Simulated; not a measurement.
# ZnSe: the cost of one run

Method: DFT PBE+D3(BJ), scalar-relativistic, plane waves, PAW.

7 further runs of the same task are left out: 7 set aside as unsound or not needed.

## (1) The starting structure

The structure is trigonal, space group P3m1 (No. 156). The conventional cell has a = 4.065 Å, b = 4.065 Å, c = 18.012 Å, α = 90.00°, β = 90.00°, γ = 120.00°. Zn (site symmetry 3m) has 3 Se at 2.36 Å as nearest neighbours. Se (site symmetry 3m) is surrounded by 3 Zn at 2.36 Å.

As a file:

```cif
data_structure
_symmetry_space_group_name_H-M 'P3m1'
_symmetry_Int_Tables_number 156
_cell_length_a 4.0654
_cell_length_b 4.0654
_cell_length_c 18.0125
_cell_angle_alpha 90.000
_cell_angle_beta 90.000
_cell_angle_gamma 120.000
_cell_volume 257.82
loop_
_atom_site_label
_atom_site_type_symbol
_atom_site_symmetry_multiplicity
_atom_site_Wyckoff_symbol
_atom_site_fract_x
_atom_site_fract_y
_atom_site_fract_z
_atom_site_occupancy
Zn1 Zn 1 b 0.33333 0.66667 0.26405 1
Se1 Se 1 c 0.66667 0.33333 0.24983 1
Zn2 Zn 1 c 0.66667 0.33333 0.49202 1
Se2 Se 1 b 0.33333 0.66667 0.47779 1
```

This is the geometry of the first run shown, built on a cell relaxed beforehand with the same method.

## (2) Plan of the line

Atoms count from 1 in the order of the input.

The upper layer of a bilayer is slid over the lower one; relaxed at each slide: nothing; the origin of the map has Se4 above Zn1; the distance between the facing planes is held at 3.85 Å.

First coordinate, slide of the upper layer along the first cell vector, from Se4 above Zn1: 9 values from 0.000 to 0.889, periodic. Second coordinate, slide of the upper layer along the second cell vector, from Se4 above Zn1: 9 values from 0.000 to 0.889, periodic.

Nothing else is relaxed. Points are written as (first, second).

The two vectors of the plane (Å): (4.065, 0.000, 0.000); (-2.033, 3.521, 0.000).

## (3) Point (0/9, 0/9) of the map's two axes

A dipole layer in the vacuum cancels the field that periodic copies would set up if the slab's two faces differ.

Input file input.yaml:

```yaml
crystal:
  lattice:
    - [4.065398675, 0.0, 0.0]
    - [-2.0326993375, 3.520738529, 0.0]
    - [0.0, 0.0, 18.0124955132]
  atoms:
    - { symbol: Zn, position: [0.3333333333, 0.6666666667, 0.2640526824] }
    - { symbol: Se, position: [0.6666666667, 0.3333333333, 0.2498265716] }
    - { symbol: Zn, position: [0.6666666667, 0.3333333333, 0.4920193044] }
    - { symbol: Se, position: [0.3333333333, 0.6666666667, 0.4777931936] }
basis:
  ecutwfc: 420
kpoints:
  mp_grid: { grid: [9, 9, 1] }
hamiltonian:
  xc: pbe
  pseudopotentials: { kind: paw, paw: { folder: soft_1 } }
  dispersion: d3bj
scf:
  occupations: { method: gaussian, width: 0.05 }
output:
  forces: true
  eigenvalues: true
efield:
  axis: 3
  dipole_correction: true
  ramp_width: 0.04
```

Launch:

```
dft run input.yaml --threads 1 --pin off --max-ram 3072MiB --backend cpu --events-out ev --progress --plain --runs-dir out
```

What time and memory should one allow on 1 thread of Intel Xeon Platinum 8259CL at 2.50GHz (Skylake/Cascade Lake), shared host?

About 15 s, with a peak of 0.48 GiB.
